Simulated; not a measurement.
# Ta3PbO: one candidate of a structure search, part 3 of 3

Where does this trial cell of Ta3PbO go when cell and atoms are let free?

DFT PBE, scalar-relativistic, plane waves, PAW. Earlier steps stand in the parts before.

### Step 6. Full relaxation

The end of the coarse run is made exact in the group found at a tolerance of 0.06 Å and reduced to its primitive cell.

The input, input.yaml:

```yaml
crystal:
  lattice:
    - [5.1917208977, 0.0, 0.0]
    - [-2.5958604488, 4.4961621867, 0.0]
    - [0.0, 0.0, 5.0419032525]
  atoms:
    - { symbol: Ta, position: [0.5, 0.0, 0.0] }
    - { symbol: Ta, position: [0.0, 0.5, 0.0] }
    - { symbol: Ta, position: [0.5, 0.5, 0.0] }
    - { symbol: Pb, position: [0.0, 0.0, 0.5] }
    - { symbol: O, position: [0.0, 0.0, 0.0] }
basis:
  ecutwfc: 420
kpoints:
  mp_grid: { grid: [12, 12, 8] }
hamiltonian:
  xc: pbe
scf:
  occupations: { method: gaussian, width: 0.1 }
output:
  forces: true
  stress: true
  eigenvalues: true
relax:
  adjacent_minimum: "off"
  f_tol: 0.01
  max_steps: 80
  cell: { stress_tol: 0.05 }
```

Run with:

```sh
$ dft run input.yaml --threads 1 --pin off --max-ram 2560MiB --backend cpu --events-out ev --progress --plain --runs-dir out
```

The log of the run:

```text
Warning: RAYON_NUM_THREADS=1 ignored (pool sized by the plan → 1); use --threads N
Engine: dft, x86_64-unknown-linux-gnu
Pseudopotentials: kind: paw
Pseudopotential: Ta, paw, valence charge 13, recommended cutoff 420 eV (normal), Ta.paw
Pseudopotential: Pb, paw, valence charge 14, recommended cutoff 420 eV (normal), Pb.paw
Pseudopotential: O, paw, valence charge 6, recommended cutoff 420 eV (normal), O.paw
Functional definition: PBE
  parameter kappa = 0.804
  parameter beta = 0.06672455060314922
  exchange = pbe_x(kappa = kappa, mu = beta*pi^2/3)
  correlation = pbe_c(beta = beta)
Crystal: 5 atoms, lattice volume = 117.692 Å³
Basis set: ecut = 420 eV, 2303 PW (Γ), exchange–correlation on 72×72×72 points (8 copies of the dense FFT grid, shifted against one another)
Bands: 36, of which v1, the nominal top of the filled ones, is band 30 counted from 1 (29 counted from 0)
Symmetry: 24 space group operations
Space group: P6/mmm (ITA 191), of the structure as read, at distance tolerance 4.9e-5 Å
k-points: 95 of 1152
Non-local potential: Ta, projectors of the file, l = 0: 3, l = 1: 2, l = 2: 2, l = 3: 1
Non-local potential: Pb, projectors of the file, l = 0: 2, l = 1: 2, l = 2: 2, l = 3: 2
Non-local potential: O, projectors of the file, l = 0: 2, l = 1: 2, l = 2: 1
PAW form: soft (Blöchl's): semilocal exchange-correlation on the pseudo side does not see the compensation charge
PAW one-centre angular grid: Ta, 590 points (default); XC on 64 Gauss nodes
PAW one-centre angular grid: Pb, 590 points (default); XC on 64 Gauss nodes
PAW one-centre angular grid: O, 110 points (default); XC on 64 Gauss nodes
Initial density: superposition of atomic densities (neutral atoms: chi_scale 0, normalization atom), corrected by the library's trained network
Initial wavefunctions: pseudopotential atomic-orbital guess
Functional: x = pbe(κ = 0.804, μ = 0.2195149727645171), c = pbe(β = 0.06672455060314922)
SCF iter   1: F=—  HF=-42262.853492 eV  |F-HF|=—  |Δ(HF+E_count)|=         —  Δρ=1.12e-2  dr2=1.66e-1  ethr=1.77e-3  ⟨swp⟩=6.0  Hψ=13935  notcnv=0
preconditioner: auto → LDOS  [metal: Δε(μ)=0.010 eV  Ē_g=9.238 eV  σ=0.100 eV  W_gap=0.06  n_scr=26 (ndim 8)  ℏωp=20.2 eV  f_vac=0.020  D(μ)=4.69/eV (n_scr^D=28)  β→1.0]
SCF iter   2: F=—  HF=-42262.833628 eV  |F-HF|=—  |Δ(HF+E_count)|=   1.99e-2  Δρ=4.50e-3  dr2=2.27e-2  ethr=2.82e-4  ⟨swp⟩=2.3  Hψ=5386  notcnv=0  defer=56
preconditioner: auto → Kerker (q_TF=auto, 2.432 Å⁻¹)  [metal: Δε(μ)=0.008 eV  Ē_g=9.382 eV  σ=0.100 eV  W_gap=0.05  n_scr=26 (ndim 8)  ℏωp=20.2 eV  f_vac=0.008  D(μ)=5.10/eV (n_scr^D=46)  β→0.5]
SCF iter   3: F=—  HF=-42262.833075 eV  |F-HF|=—  |Δ(HF+E_count)|=   5.53e-4  Δρ=4.32e-3  dr2=1.92e-2  ethr=3.85e-5  ⟨swp⟩=2.0  Hψ=5180  notcnv=0  defer=56
SCF iter   4: F=—  HF=-42262.830173 eV  |F-HF|=—  |Δ(HF+E_count)|=   2.90e-3  Δρ=9.37e-4  dr2=6.41e-4  ethr=3.26e-5  ⟨swp⟩=2.0  Hψ=4802  notcnv=0  defer=56
SCF iter   5: F=—  HF=-42262.830299 eV  |F-HF|=—  |Δ(HF+E_count)|=   1.27e-4  Δρ=1.48e-4  dr2=4.13e-5  ethr=1.09e-6  ⟨swp⟩=2.0  Hψ=5154  notcnv=0  defer=55
SCF iter   6: F=—  HF=-42262.830331 eV  |F-HF|=—  |Δ(HF+E_count)|=   3.16e-5  Δρ=4.06e-5  dr2=4.66e-6  ethr=7.00e-8  ⟨swp⟩=2.0  Hψ=4481  notcnv=0  defer=57
SCF iter   7: F=—  HF=-42262.830332 eV  |F-HF|=—  |Δ(HF+E_count)|=   1.21e-6  Δρ=1.81e-5  dr2=1.06e-6  ethr=7.91e-9  ⟨swp⟩=2.0  Hψ=4397  notcnv=0  defer=56
SCF iter   8: F=-42262.830332 eV  HF=-42262.830332 eV  |F-HF|=2.57e-8  |Δ(HF+E_count)|=   1.29e-7  Δρ=5.08e-6  dr2=8.42e-8  ethr=1.69e-10  ⟨swp⟩=8.1  Hψ=14661  notcnv=0
SCF 1 converged in 8 iterations: F = -42262.830332 eV  dr2 = 8.42e-8
relax step   1: F+E_penalty+E_count = -42262.83033244 eV  Δ(F+E_penalty+E_count) = +0.000e0 eV  max|allowed force component| = 7.573e-30 eV/Å  Δτ_max = 0.0000 Å  P = -0.116 GPa  Ω = 117.692 Å³  (8 SCF iters, dr2 threshold 1.00e-7 eV, accepted)
Crystal: 5 atoms, lattice volume = 117.437 Å³
Initial density: handed on by an earlier stage of this run
Initial wavefunctions: those handed on with the density
iter 1 solved again at ethr=1.01e-6 eV; its pass at ethr=3.10e-3 eV (dr2=5.95e-4 eV) is discarded
SCF iter   1: F=—  HF=-42262.830677 eV  |F-HF|=—  |Δ(HF+E_count)|=         —  Δρ=4.38e-4  dr2=6.26e-4  ethr=1.01e-6  ⟨swp⟩=2.9  Hψ=17474  notcnv=0
preconditioner: auto → Kerker (q_TF=auto, 2.433 Å⁻¹)  [metal: Δε(μ)=0.009 eV  Ē_g=9.384 eV  σ=0.100 eV  W_gap=0.05  n_scr=26 (ndim 8)  ℏωp=20.3 eV  f_vac=0.004  D(μ)=5.24/eV (n_scr^D=46)]
SCF iter   2: F=—  HF=-42262.830600 eV  |F-HF|=—  |Δ(HF+E_count)|=   7.71e-5  Δρ=1.98e-4  dr2=1.75e-4  ethr=1.01e-6  ⟨swp⟩=1.1  Hψ=3438  notcnv=0
SCF iter   3: F=—  HF=-42262.830562 eV  |F-HF|=—  |Δ(HF+E_count)|=   3.78e-5  Δρ=4.76e-5  dr2=8.75e-6  ethr=2.96e-7  ⟨swp⟩=2.0  Hψ=4020  notcnv=0
SCF iter   4: F=—  HF=-42262.830571 eV  |F-HF|=—  |Δ(HF+E_count)|=   8.84e-6  Δρ=1.38e-5  dr2=2.12e-7  ethr=1.48e-8  ⟨swp⟩=2.0  Hψ=4371  notcnv=0
iter 5 did not close the SCF: its close was put off for the readings that it lacked (scf_convergence_deferred on its scf_iter line)
SCF iter   5: F=-42262.830571 eV  HF=-42262.830571 eV  |F-HF|=7.95e-9  |Δ(HF+E_count)|=   5.20e-8  Δρ=3.12e-6  dr2=1.58e-8  ethr=3.59e-10  ⟨swp⟩=2.0  Hψ=5096  notcnv=0
SCF iter   6: F=-42262.830571 eV  HF=-42262.830571 eV  |F-HF|=1.46e-11  |Δ(HF+E_count)|=   9.63e-9  Δρ=1.13e-6  dr2=4.03e-9  ethr=2.68e-11  ⟨swp⟩=2.7  Hψ=11201  notcnv=0
SCF 2 converged in 6 iterations: F = -42262.830571 eV  dr2 = 4.03e-9
relax step   2: F+E_penalty+E_count = -42262.83057062 eV  Δ(F+E_penalty+E_count) = -2.382e-4 eV  max|allowed force component| = 1.257e-29 eV/Å  Δτ_max = 0.0000 Å  P = +0.102 GPa  Ω = 117.437 Å³  energy of the carried Pulay correction = +2.080e-4 eV  (6 SCF iters, dr2 threshold 6.97e-8 eV, accepted)
Crystal: 5 atoms, lattice volume = 117.575 Å³
iter 1 solved again at ethr=2.12e-7 eV; its pass at ethr=3.10e-3 eV (dr2=1.25e-4 eV) is discarded
SCF iter   1: F=—  HF=-42262.830515 eV  |F-HF|=—  |Δ(HF+E_count)|=         —  Δρ=1.95e-4  dr2=1.31e-4  ethr=2.12e-7  ⟨swp⟩=3.0  Hψ=17777  notcnv=0
preconditioner: auto → Kerker (q_TF=auto, 2.432 Å⁻¹)  [metal: Δε(μ)=0.003 eV  Ē_g=9.389 eV  σ=0.100 eV  W_gap=0.01  n_scr=26 (ndim 8)  ℏωp=20.3 eV  f_vac=0.005  D(μ)=5.28/eV (n_scr^D=46)]
SCF iter   2: F=—  HF=-42262.830500 eV  |F-HF|=—  |Δ(HF+E_count)|=   1.40e-5  Δρ=9.22e-5  dr2=3.81e-5  ethr=2.12e-7  ⟨swp⟩=1.1  Hψ=3427  notcnv=0
SCF iter   3: F=—  HF=-42262.830500 eV  |F-HF|=—  |Δ(HF+E_count)|=   3.36e-7  Δρ=1.96e-5  dr2=1.42e-6  ethr=6.47e-8  ⟨swp⟩=2.0  Hψ=4076  notcnv=0
SCF iter   4: F=—  HF=-42262.830500 eV  |F-HF|=—  |Δ(HF+E_count)|=   1.46e-9  Δρ=5.78e-6  dr2=3.46e-8  ethr=2.40e-9  ⟨swp⟩=2.0  Hψ=4363  notcnv=0
iter 5 did not close the SCF: its close was put off for the readings that it lacked (scf_convergence_deferred on its scf_iter line)
SCF iter   5: F=-42262.830500 eV  HF=-42262.830500 eV  |F-HF|=1.67e-9  |Δ(HF+E_count)|=   1.12e-8  Δρ=1.28e-6  dr2=3.33e-9  ethr=5.86e-11  ⟨swp⟩=2.0  Hψ=4976  notcnv=0
SCF iter   6: F=-42262.830500 eV  HF=-42262.830500 eV  |F-HF|=5.82e-11  |Δ(HF+E_count)|=   2.02e-9  Δρ=4.85e-7  dr2=7.75e-10  ethr=5.64e-12  ⟨swp⟩=2.2  Hψ=9268  notcnv=0
SCF 3 converged in 6 iterations: F = -42262.830500 eV  dr2 = 7.75e-10
relax step   3: F+E_penalty+E_count = -42262.83050017 eV  Δ(F+E_penalty+E_count) = +7.045e-5 eV  max|allowed force component| = 1.943e-29 eV/Å  Δτ_max = 0.0000 Å  P = +0.002 GPa  Ω = 117.575 Å³  energy of the carried Pulay correction = +9.352e-5 eV  (6 SCF iters, dr2 threshold 3.58e-8 eV, accepted)
Initial wavefunctions: pseudopotential atomic-orbital guess (no wavefunctions were taken with the density)
iter 1 solved again at ethr=3.18e-8 eV; its pass at ethr=3.10e-3 eV (dr2=1.88e-5 eV) is discarded
SCF iter   1: F=—  HF=-42262.830412 eV  |F-HF|=—  |Δ(HF+E_count)|=         —  Δρ=4.36e-6  dr2=5.91e-9  ethr=3.18e-8  ⟨swp⟩=4.2  Hψ=25509  notcnv=0
preconditioner: auto → Kerker (q_TF=auto, 2.432 Å⁻¹)  [metal: Δε(μ)=0.005 eV  Ē_g=9.386 eV  σ=0.100 eV  W_gap=0.03  n_scr=26 (ndim 8)  ℏωp=20.3 eV  f_vac=0.005  D(μ)=5.27/eV (n_scr^D=46)]
SCF iter   2: F=—  HF=-42262.830420 eV  |F-HF|=—  |Δ(HF+E_count)|=   8.61e-6  Δρ=1.96e-6  dr2=1.17e-9  ethr=1.00e-11  ⟨swp⟩=3.3  Hψ=7690  notcnv=0
SCF iter   3: F=—  HF=-42262.830420 eV  |F-HF|=—  |Δ(HF+E_count)|=   1.40e-9  Δρ=1.01e-6  dr2=4.93e-10  ethr=1.98e-12  ⟨swp⟩=1.9  Hψ=3903  notcnv=0
SCF iter   4: F=—  HF=-42262.830420 eV  |F-HF|=—  |Δ(HF+E_count)|=  5.24e-10  Δρ=1.61e-7  dr2=7.87e-11  ethr=1.00e-12  ⟨swp⟩=2.0  Hψ=4669  notcnv=0
iter 5 did not close the SCF: its close was put off for the readings that it lacked (scf_convergence_deferred on its scf_iter line)
SCF iter   5: F=-42262.830420 eV  HF=-42262.830420 eV  |F-HF|=3.64e-11  |Δ(HF+E_count)|=  1.46e-11  Δρ=7.23e-8  dr2=9.45e-12  ethr=1.00e-12  ⟨swp⟩=1.0  Hψ=3420  notcnv=0
iter 6 did not close the SCF: its close was put off for the readings that it lacked (scf_convergence_deferred on its scf_iter line)
SCF iter   6: F=-42262.830420 eV  HF=-42262.830420 eV  |F-HF|=7.28e-12  |Δ(HF+E_count)|=  3.64e-11  Δρ=4.34e-8  dr2=1.43e-12  ethr=1.00e-12  ⟨swp⟩=1.0  Hψ=3420  notcnv=0
iter 7 did not close the SCF: its close was put off for the readings that it lacked (scf_convergence_deferred on its scf_iter line)
SCF iter   7: F=-42262.830420 eV  HF=-42262.830420 eV  |F-HF|=2.18e-11  |Δ(HF+E_count)|=  1.46e-11  Δρ=1.68e-8  dr2=1.96e-13  ethr=1.00e-12  ⟨swp⟩=1.0  Hψ=3420  notcnv=0
iter 8 did not close the SCF: its close was put off for the readings that it lacked (scf_convergence_deferred on its scf_iter line)
SCF iter   8: F=-42262.830420 eV  HF=-42262.830420 eV  |F-HF|=7.28e-12  |Δ(HF+E_count)|=  7.28e-12  Δρ=3.62e-9  dr2=7.01e-15  ethr=1.00e-12  ⟨swp⟩=1.0  Hψ=3420  notcnv=0
SCF iter   9: F=-42262.830420 eV  HF=-42262.830420 eV  |F-HF|=7.28e-12  |Δ(HF+E_count)|=  7.28e-12  Δρ=6.27e-10  dr2=3.74e-16  ethr=1.00e-12  ⟨swp⟩=2.0  Hψ=8058  notcnv=0
SCF 4 converged in 9 iterations: F = -42262.830420 eV  dr2 = 3.74e-16
relax step   4: F+E_penalty+E_count = -42262.83042049 eV  Δ(F+E_penalty+E_count) = +7.969e-5 eV  max|allowed force component| = 2.019e-29 eV/Å  Δτ_max = 0.0000 Å  P = +0.001 GPa  Ω = 117.575 Å³  stress off target by 7.50e-3 GPa  SCF on the basis re-selected at this cell (its energy is not comparable with the rows above)  (9 SCF iters)
basis re-selected at this cell: Δ(F+E_penalty+E_count) = +7.969e-5 eV, ΔP = -0.001 GPa vs the last step (what re-selecting the basis moved, of the pressure what is left beyond the Pulay correction that the steps carried, after the strain that the cell walked since its last selection, with what the two solves' SCF thresholds leave and, on support functions, any second-order correction that the steps lacked; it is no measure of the basis error at this ecutwfc). This SCF's stress stands 7.50e-3 GPa from its target on what of the cell is left free (relax.cell.stress_tol is 5.00e-2 GPa) and its largest allowed force component is 2.02e-29 eV/Å (relax.f_tol is 1.00e-2 eV/Å): within both
SCF converged after 9 iterations
Free energy (F): -42262.830420 eV
Harris-Foulkes:  -42262.830420 eV  (|F-HF|=7.28e-12)
Internal energy: -42262.804060 eV  (E = F + TS)
E sigma→0 (E₀):  -42262.817240 eV
Entropy (-TS):   -0.026360 eV (-5.272 meV/atom)
Fermi energy:    11.387469 eV
--- Per-component energies (eV) ---
  E_band       = -637.141130
  E_kinetic    = 1556.812049
  E_local      = -4632.791240  (includes V_loc(G=0)·N_el)
  E_nonlocal   = 447.429279
  E_hartree    = 1765.809899
  E_xc         = -944.303409
  E_vxc        = -831.376210  (∫ρ·V_xc dr)
  E_paw        = -35753.566866  (= ΣΔE_a)
  E_vpaw       = -708.837599  (= ΣTr[D̂ρ^β])
  E_aug_tail   = 0.002792  (compensation charges beyond the density's cutoff)
  E_ewald      = -4702.196564
  E_smearing   = -0.026360  (= −TS)
  E_closure    = -0.000000  (closes the sum)
  Σ components = -42262.830420   (vs F -42262.830420, Δ=0.00e0)
--- Forces (eV/Å), atoms counted from 1 ---
  atom   1  Ta     0.00000000     0.00000000     0.00000000
  atom   2  Ta     0.00000000     0.00000000     0.00000000
  atom   3  Ta    -0.00000000     0.00000000     0.00000000
  atom   4  Pb     0.00000000    -0.00000000     0.00000000
  atom   5  O      0.00000000     0.00000000     0.00000000
  max |Σ_I F_I| component: 2.52e-29 eV/Å
--- Stress (GPa, compression-positive) ---
       -0.002914       0.000000       0.000000
        0.000000      -0.002914       0.000000
        0.000000       0.000000       0.007503
  P = ⅓ Tr σ = 0.0006 GPa (0.006 kbar)
--- Band table (eV; the first three rows and the last of 95) ---
  k-point 0: bands = ["-56.6685", "-56.4290", "-56.4290", "-24.3555", "-23.7539", "-23.7539", "-23.3289", "-23.0023", "-23.0023", "-22.5969", "-22.0098", "-22.0098", "-8.0599", "-5.2814", "-5.2814", "-5.2513", "-5.2513", "-5.0229", "3.2754", "5.8501", "5.8543", "6.3771", "6.3771", "8.3110", "8.3110", "8.5352", "10.2482", "10.2482", "10.4722", "10.6557", "12.4910", "12.4910", "12.6763", "12.6763", "13.1690", "14.8467"]
  k-point 1: bands = ["-56.6685", "-56.4290", "-56.4290", "-24.3555", "-23.7539", "-23.7539", "-23.3290", "-23.0024", "-23.0024", "-22.5969", "-22.0098", "-22.0098", "-8.0324", "-5.2817", "-5.2817", "-5.2511", "-5.2511", "-5.0639", "3.1224", "5.6434", "6.3739", "6.3994", "6.3994", "8.3134", "8.3134", "8.5058", "10.0487", "10.0487", "10.4112", "10.7210", "12.5795", "12.5795", "13.0009", "13.0009", "13.0258", "14.9894"]
  k-point 2: bands = ["-56.6685", "-56.4290", "-56.4290", "-24.3555", "-23.7539", "-23.7539", "-23.3295", "-23.0026", "-23.0026", "-22.5969", "-22.0098", "-22.0098", "-7.9626", "-5.2824", "-5.2824", "-5.2505", "-5.2505", "-5.1663", "2.8301", "5.5931", "6.4559", "6.4559", "7.1619", "8.3191", "8.3191", "8.4372", "9.6712", "9.6712", "10.1678", "10.8756", "12.8150", "12.8232", "12.8232", "13.7325", "13.7325", "15.0836"]
  k-point 94: bands = ["-56.5497", "-56.5497", "-56.4287", "-23.5497", "-23.5497", "-23.5440", "-23.1689", "-23.1689", "-23.0042", "-22.8932", "-22.8932", "-22.2835", "-7.6678", "-5.3197", "-5.2893", "-5.2893", "-5.2480", "-5.2480", "2.5486", "5.2385", "5.2385", "8.8846", "9.2485", "9.2485", "9.3022", "9.3022", "9.9448", "10.8038", "10.8038", "11.3900", "11.6756", "11.6756", "11.8110", "13.3134", "13.3134", "13.7083"]
--- Relaxed structure (3 steps of the walk, 3 accepted, 1 SCFs on fresh bases) ---
  F+E_penalty+E_count = -42262.83042049 eV   max|allowed force component| = 2.019e-29 eV/Å   (the final SCF, on the basis selected at the relaxed cell)
  cell:  # Å, volume = 117.5746 Å³
    - [5.18859132726747, -2.885012154061852e-11, 0.0]
    - [-2.59429566360875, 4.493451899283672, 0.0]
    - [0.0, 0.0, 5.042941991544109]
  atoms:
    - { symbol: Ta, position: [0.49999999999999994, 0.0, 0.0] }
    - { symbol: Ta, position: [2.7755575615628914e-17, 0.5, 0.0] }
    - { symbol: Ta, position: [0.5, 0.5000000000000001, 0.0] }
    - { symbol: Pb, position: [-1.2465646993794829e-36, -2.4931293987829766e-36, 0.5] }
    - { symbol: O, position: [-5.685800626142774e-36, 1.090395520009372e-36, 0.0] }
```

Run time: 97 s. Hardware: 1 thread of Intel Xeon Platinum 8259CL at 2.50GHz (Skylake/Cascade Lake), shared host; peak memory 0.66 GiB.

Relaxation path:

| step | energy from step 1 (eV/cell) | largest force component (eV/Å) | pressure (GPa) | volume (Å³) |
| --- | --- | --- | --- | --- |
| 1 | 0.0000 | 0.0000 | -0.12 | 117.69 |
| 2 | -0.0002 | 0.0000 | 0.10 | 117.44 |
| 3 | -0.0002 | 0.0000 | 0.00 | 117.57 |
| 4 | -0.0001 | 0.0000 | 0.00 | 117.57 |

Step 1 is the start. Step 4 repeats the geometry before it on a plane-wave basis chosen anew for that cell, so its energy need not be comparable with the rows above.

|  | before | after | change |
| --- | --- | --- | --- |
| a (Å) | 5.192 | 5.189 | -0.1 % |
| b (Å) | 5.192 | 5.189 | -0.1 % |
| c (Å) | 5.042 | 5.043 | 0.0 % |
| volume (Å³/atom) | 23.54 | 23.51 | -0.1 % |
| shortest distance (Å) | 2.521 | 2.521 | 0.0 % |
| space group (0.01 Å) | P6/mmm | P6/mmm | same |

The run keeps the 24 symmetry operations of the start, so it could not have lowered the symmetry.

### Step 7. Variant: dispersion d4

The input, input.yaml:

```yaml
crystal:
  lattice:
    - [5.1885913273, 0.0, 0.0]
    - [-2.5942956636, 4.4934518993, 0.0]
    - [0.0, 0.0, 5.0429419915]
  atoms:
    - { symbol: Ta, position: [0.5, 0.0, 0.0] }
    - { symbol: Ta, position: [0.0, 0.5, 0.0] }
    - { symbol: Ta, position: [0.5, 0.5, 0.0] }
    - { symbol: Pb, position: [0.0, 0.0, 0.5] }
    - { symbol: O, position: [0.0, 0.0, 0.0] }
basis:
  ecutwfc: 420
kpoints:
  mp_grid: { grid: [12, 12, 8] }
hamiltonian:
  xc: pbe
  dispersion: d4
scf:
  occupations: { method: gaussian, width: 0.1 }
output:
  forces: true
  eigenvalues: true
  stress: true
```

Run with:

```sh
$ dft run input.yaml --threads 1 --pin off --max-ram 2560MiB --backend cpu --events-out ev --progress --plain --runs-dir out
```

The log of the run, shortened:

```text
Warning: RAYON_NUM_THREADS=1 ignored (pool sized by the plan → 1); use --threads N
[...]
[... 5 set-up lines as earlier in the session ...]
[...]
Crystal: 5 atoms, lattice volume = 117.575 Å³
[...]
  atom   2  Ta    -0.00000000     0.00000000     0.00000000
  atom   3  Ta     0.00000000    -0.00000000     0.00000000
  atom   4  Pb    -0.00000000     0.00000000     0.00000000
  atom   5  O      0.00000000     0.00000000     0.00000000
[...]
--- Stress (GPa, compression-positive) ---
       -1.491619       0.000000       0.000000
        0.000000      -1.491619       0.000000
        0.000000       0.000000      -1.417879
  P = ⅓ Tr σ = -1.4670 GPa (-14.670 kbar)
--- Band table (eV; the first three rows and the last of 95) ---
[...]
```

Run time: 24 s. Hardware: 1 thread of Intel Xeon Platinum 8259CL at 2.50GHz (Skylake/Cascade Lake), shared host; peak memory 0.63 GiB.

```tsv
run	ending	energy change	pressure (GPa)	gap (eV)	force (eV/Å)	cycles	time
step 6	converged	0	0.0	0.00	0.00	-	97 s
variant	converged	-237.7 meV/atom (offset of the dispersion model)	-1.5	0.00	0.00	8	24 s
```

Changing the dispersion term moves the energy by -237.7 meV/atom, and the pressure goes from 0.0 to -1.5 GPa. The dispersion term adds attraction between atoms and pulls the pressure down.

### Step 8. Results

This closing draws on all 3 parts. Changes of volume or cell count from the first structure of part 1.

```
                                                              quantity                                                                       value
                                symmetry at the end (tolerance 0.05 Å)                                                space group P6/mmm (No. 191)
                                                     conventional cell  a = 5.189 Å, b = 5.189 Å, c = 5.043 Å, α = 90.00°, β = 90.00°, γ = 120.00°
                                                                volume                                                               23.51 Å³/atom
energy over the elements (uncorrected; H, N, O, F and Cl as molecules)                                                               +1.06 eV/atom
                                                       gap on the mesh                                                                none (metal)
```

What this shows: The space group P6/mmm (No. 191) is kept, and the volume per atom grows by 25.7 % from the first guess. With a positive formation energy it can't be a ground state. No finished test with a distortion of lower symmetry is shown, so the end may be a saddle point. The runs treat Pb, Ta without spin-orbit coupling. A spin-polarised run here lost its starting moments, which speaks against magnetism, though one start doesn't rule it out. Other magnetic orders were not searched.
